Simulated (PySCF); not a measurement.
# C₂H₁₁AlS₂Si: a tour of settings, part 2 of 2

PySCF 2.14.0. Atoms count from 0. The steps go on from the part before.

### 5 Excited states and response: BLYP/aug-cc-pVDZ

Job settings and geometry (Å):

```
{"job": {"kind": "uv", "xc": "BLYP", "basis": "aug-cc-pVDZ", "nstates": 25, "ntriplets": 2, "tda": false, "scf": {"level_shift": 0.1}}, "charge": 0, "multiplicity": 1}
C     -1.525625    -1.836115    -0.608724
S     -1.848537    -0.074886    -0.917646
C     -2.224480     0.475779     0.769676
Al     0.444070     0.784572    -0.830891
S      1.368247    -0.304046     0.869651
Si     3.241854     0.636181     0.503185
H     -0.724747    -1.942774     0.120114
H     -2.442089    -2.298969    -0.256067
H     -1.228838    -2.273213    -1.557029
H     -3.100047    -0.058787     1.124437
H     -1.365326     0.296417     1.417061
H     -2.433590     1.540390     0.714067
H      0.054643     2.257940    -0.532086
H      0.892473     0.340146    -2.246798
H      4.107913    -0.343855    -0.134117
H      3.047157     1.797170    -0.364787
H      3.729922     1.016081     1.819229
```

With the program's defaults for keys left out, this is: TDDFT BLYP/aug-cc-pVDZ, vertical, gas phase, core orbitals frozen in the response.

The log of the run:

```text
final grid: 128816 points
cycle   1  E = -1411.0470204050  dE =  1.657e-01  |g| = 4.093e-01  |ddm| = 1.043e+01
cycle   2  E = -1411.0478796251  dE = -8.592e-04  |g| = 4.335e-01  |ddm| = 2.451e+00
cycle   3  E = -1411.1024259762  dE = -5.455e-02  |g| = 5.736e-02  |ddm| = 1.030e+00
cycle   4  E = -1411.1036886914  dE = -1.263e-03  |g| = 1.682e-02  |ddm| = 2.056e-01
cycle   5  E = -1411.1037683914  dE = -7.970e-05  |g| = 5.745e-03  |ddm| = 5.669e-02
cycle   6  E = -1411.1037773549  dE = -8.963e-06  |g| = 1.645e-03  |ddm| = 1.864e-02
cycle   7  E = -1411.1037782069  dE = -8.520e-07  |g| = 4.228e-04  |ddm| = 5.520e-03
cycle   8  E = -1411.1037782684  dE = -6.148e-08  |g| = 1.362e-04  |ddm| = 1.535e-03
cycle   9  E = -1411.1037782750  dE = -6.580e-09  |g| = 2.287e-05  |ddm| = 4.431e-04
cycle  10  E = -1411.1037782751  dE = -1.746e-10  |g| = 7.587e-06  |ddm| = 1.046e-04
level shift removed, Fock matrix diagonalised once more
converged SCF energy = -1411.1037782751

Static polarisability (au): isotropic 130.903, principal 116.184 118.368 158.157

Singlet excitations
state   eV       nm        f      main configurations
  1   4.2867    289.2   0.00120   H->L 0.99
  2   4.3889    282.5   0.00399   H->L+1 0.99
  3   4.7281    262.2   0.00492   H->L+2 0.99
  4   5.0095    247.5   0.00908   H->L+3 0.98
  5   5.1137    242.5   0.00016   H->L+4 0.99
  6   5.3760    230.6   0.00181   H->L+5 0.97
  7   5.4380    228.0   0.00066   H->L+6 0.97
  8   5.4939    225.7   0.00531   H-1->L 0.90
  9   5.5009    225.4   0.00415   H->L+7 0.93
 10   5.5969    221.5   0.00871   H-1->L+1 0.97
 11   5.6335    220.1   0.00203   H->L+8 0.98
 12   5.7425    215.9   0.01534   H-2->L 0.91
 13   5.8181    213.1   0.00433   H->L+9 0.98
 14   5.8269    212.8   0.00978   H-2->L+1 0.92
 15   5.8475    212.0   0.00228   H-3->L 0.89
 16   5.9182    209.5   0.00202   H->L+10 0.62, H->L+11 0.29
 17   5.9270    209.2   0.00283   H->L+11 0.48, H-3->L+1 0.35, H->L+10 0.11
 18   5.9477    208.5   0.01008   H-3->L+1 0.54, H->L+11 0.22, H->L+10 0.16
 19   5.9762    207.5   0.03301   H-1->L+2 0.84, H->L+10 0.09
 20   6.0664    204.4   0.01575   H->L+12 0.90
 21   6.1707    200.9   0.00575   H->L+13 0.66, H-2->L+2 0.25
 22   6.1894    200.3   0.00208   H-2->L+2 0.68, H->L+13 0.20
 23   6.2043    199.8   0.02388   H-1->L+3 0.89
 24   6.2754    197.6   0.03835   H-3->L+2 0.84, H-1->L+4 0.09
 25   6.3032    196.7   0.00266   H->L+14 0.96

Triplet excitations (Tamm-Dancoff, eV): 4.2441 4.3348
```

Wall time 74 s (1 thread of Arm Neoverse V2, shared host); peak memory 0.76 GiB.

Key values: HOMO -5.32 eV, LUMO -1.05 eV; lowest singlet 4.29 eV.

### 6 Nuclear shieldings: PBE/pcSseg-1

Same as in step 5 but for these lines:

```diff
@@ -1,2 +1,2 @@
-{"job": {"kind": "uv", "xc": "BLYP", "basis": "aug-cc-pVDZ", "nstates": 25, "ntriplets": 2, "tda": false, "scf": {"level_shift": 0.1}}, "charge": 0, "multiplicity": 1}
+{"job": {"kind": "nmr", "xc": "PBE", "basis": "pcSseg-1", "pop": false, "grid": 4, "scf": {"damp": 0.2}}, "charge": 0, "multiplicity": 1}
 C     -1.525625    -1.836115    -0.608724
```

Method: GIAO PBE/pcSseg-1 NMR shielding, non-relativistic, gas phase.

The log of the run:

```text
damping 0.20 in the first 6 cycles
final grid: 344992 points
cycle   1  E = -1410.3087540155  dE =  1.332e-01  |g| = 4.693e-01  |ddm| = 3.667e+00
cycle   2  E = -1410.3173694865  dE = -8.615e-03  |g| = 4.615e-01  |ddm| = 1.033e+00
cycle   3  E = -1410.2929096099  dE =  2.446e-02  |g| = 5.490e-01  |ddm| = 1.109e+00
cycle   4  E = -1410.2419098555  dE =  5.100e-02  |g| = 6.796e-01  |ddm| = 1.441e+00
cycle   5  E = -1410.1731943056  dE =  6.872e-02  |g| = 8.506e-01  |ddm| = 1.814e+00
cycle   6  E = -1409.6147995736  dE =  5.584e-01  |g| = 1.580e+00  |ddm| = 3.205e+00
cycle   7  E = -1408.1674987205  dE =  1.447e+00  |g| = 2.795e+00  |ddm| = 5.589e+00
cycle   8  E = -1410.3553760370  dE = -2.188e+00  |g| = 2.329e-01  |ddm| = 3.812e+00
cycle   9  E = -1410.3602257563  dE = -4.850e-03  |g| = 2.208e-01  |ddm| = 6.203e-01
cycle  10  E = -1410.3740226642  dE = -1.380e-02  |g| = 1.483e-02  |ddm| = 2.851e-01
cycle  11  E = -1410.3740789478  dE = -5.628e-05  |g| = 5.108e-03  |ddm| = 3.382e-02
cycle  12  E = -1410.3740861426  dE = -7.195e-06  |g| = 1.758e-03  |ddm| = 1.016e-02
cycle  13  E = -1410.3740869454  dE = -8.028e-07  |g| = 5.801e-04  |ddm| = 2.478e-03
cycle  14  E = -1410.3740870370  dE = -9.161e-08  |g| = 1.968e-04  |ddm| = 8.378e-04
cycle  15  E = -1410.3740870480  dE = -1.096e-08  |g| = 4.158e-05  |ddm| = 2.525e-04
cycle  16  E = -1410.3740870484  dE = -4.161e-10  |g| = 1.463e-05  |ddm| = 6.238e-05
converged SCF energy = -1410.3740870484

GIAO shielding tensors (ppm)
atom      isotropic    diamagn.    paramagn.     s11        s22        s33       span
  0 C      158.568     253.122     -94.554    141.479    151.283    182.942     41.463
  1 S      570.628    1060.093    -489.465    427.224    576.045    708.615    281.391
  2 C      157.211     253.561     -96.350    137.416    151.694    182.522     45.106
  3 Al     403.715     798.398    -394.682    385.047    409.770    416.329     31.282
  4 S      901.809    1062.943    -161.134    874.929    906.321    924.175     49.246
  5 Si     405.582     880.241    -474.659    360.933    408.497    447.316     86.383
  6 H       28.488      32.543      -4.056     21.391     29.847     34.225     12.833
  7 H       29.641      29.601       0.040     24.438     27.007     37.479     13.042
  8 H       29.549      30.493      -0.944     25.319     25.831     37.498     12.179
  9 H       29.646      29.815      -0.168     24.473     26.998     37.467     12.994
 10 H       28.326      32.505      -4.179     21.588     29.881     33.508     11.920
 11 H       29.407      30.632      -1.224     25.139     25.831     37.253     12.114
 12 H       27.293      31.336      -4.043     23.377     26.039     32.464      9.087
 13 H       27.164      30.862      -3.698     23.022     25.834     32.637      9.615
 14 H       26.793      28.584      -1.791     22.267     24.420     33.693     11.426
 15 H       26.749      28.744      -1.995     22.509     25.851     31.885      9.376
 16 H       26.683      28.427      -1.744     22.163     24.281     33.604     11.442
```

Wall time 69 s (1 thread of Arm Neoverse V2, shared host); peak memory 0.74 GiB.

Key values: σ C0 157.9, S1 571, S4 902, Al3 403.7, H14 26.74, H12 27.23 ppm (means over like atoms).

### 7 Comparing the runs: NMR shifts

Isotropic shieldings (ppm) of some atoms, chosen among heavy atoms and hydrogens apart, means over like atoms, with basis size and wall time:

| run | C0 | H14 | H12 | S1 | S4 | Al3 | Si5 | functions | time |
| --- | --- | --- | --- | --- | --- | --- | --- | --- | --- |
| PBE0/pcSseg-1 | 163.4 | 26.99 | 27.50 | 605 | 921 | 417.1 | 418.3 | 185 | 35 s |
| revPBE/def2-SVPD | 167.1 | 26.78 | 27.16 | 624 | 916 | 452.1 | 454.2 | 230 | 76 s |
| PBE/pcSseg-1 | 157.9 | 26.74 | 27.23 | 571 | 902 | 403.7 | 405.6 | 185 | 69 s |

### 8 Side by side: electronic excitations

Excitations and ground-state properties, with basis size and wall time:

| run | lowest singlet (eV) | brightest (eV) | f | gap (eV) | α (Å³) | μ (D) | functions | time |
| --- | --- | --- | --- | --- | --- | --- | --- | --- |
| PBE0/def2-SVPD | 5.44 | 5.44 | 0.014 | 6.47 | 18.37 | 3.97 | 230 | 47 s |
| BLYP/aug-cc-pVDZ | 4.29 | 6.28 | 0.038 | 4.27 | 19.40 | 3.96 | 253 | 74 s |

### 9 Outcome

What follows sums up all 2 parts.

```
                                                                  quantity                        value
   ¹³C shifts against TMS (PBE0/pcSseg-1, means over atoms taken as alike)                     23.5 ppm
    ¹H shifts against TMS (PBE0/pcSseg-1, means over atoms taken as alike)         4.72, 4.22, 2.46 ppm
                                    ³³S shifts against CS2 (PBE0/pcSseg-1)               -101, -417 ppm
                                 ²⁷Al shifts against AlH4- (PBE0/pcSseg-1)                     72.9 ppm
                                   ²⁹Si shifts against TMS (PBE0/pcSseg-1)                    -69.2 ppm
potential on the surface of density 0.002 e/bohr³, 1st and 99th percentile           -1.10 V and 1.52 V
                                           lowest singlet (PBE0/def2-SVPD)  5.44 eV (228 nm), f = 0.014
                                                            lowest triplet                      5.18 eV
                                              range of the shielding of S1               571 to 624 ppm
                                               range of the lowest singlet              4.29 to 5.44 eV
```

**Reading.** Single values in the summary come from the first sound run of each kind (PBE0/pcSseg-1; PBE0/def2-SVPD), which need not be the best level. At PBE0/pcSseg-1: The largest span, 279 ppm, is at S1, where the paramagnetic term is -455 ppm. The lowest singlet, at 5.44 eV, is HOMO→LUMO 0.66, HOMO→LUMO+1 0.22 and is weak. The lowest triplet lies 0.26 eV below the lowest singlet (triplets in Tamm-Dancoff, singlets in full TDDFT). Across the 3 runs the shielding of S1 moves most, between 571 (PBE/pcSseg-1) and 624 ppm (revPBE/def2-SVPD). The lowest singlet runs from 4.29 eV (BLYP/aug-cc-pVDZ) to 5.44 eV (PBE0/def2-SVPD), while the orbital gap spans 4.27 to 6.47 eV. The lowest state need not be the same one in every run. The runs solved for a few states only, so the brightest column depends on that window.
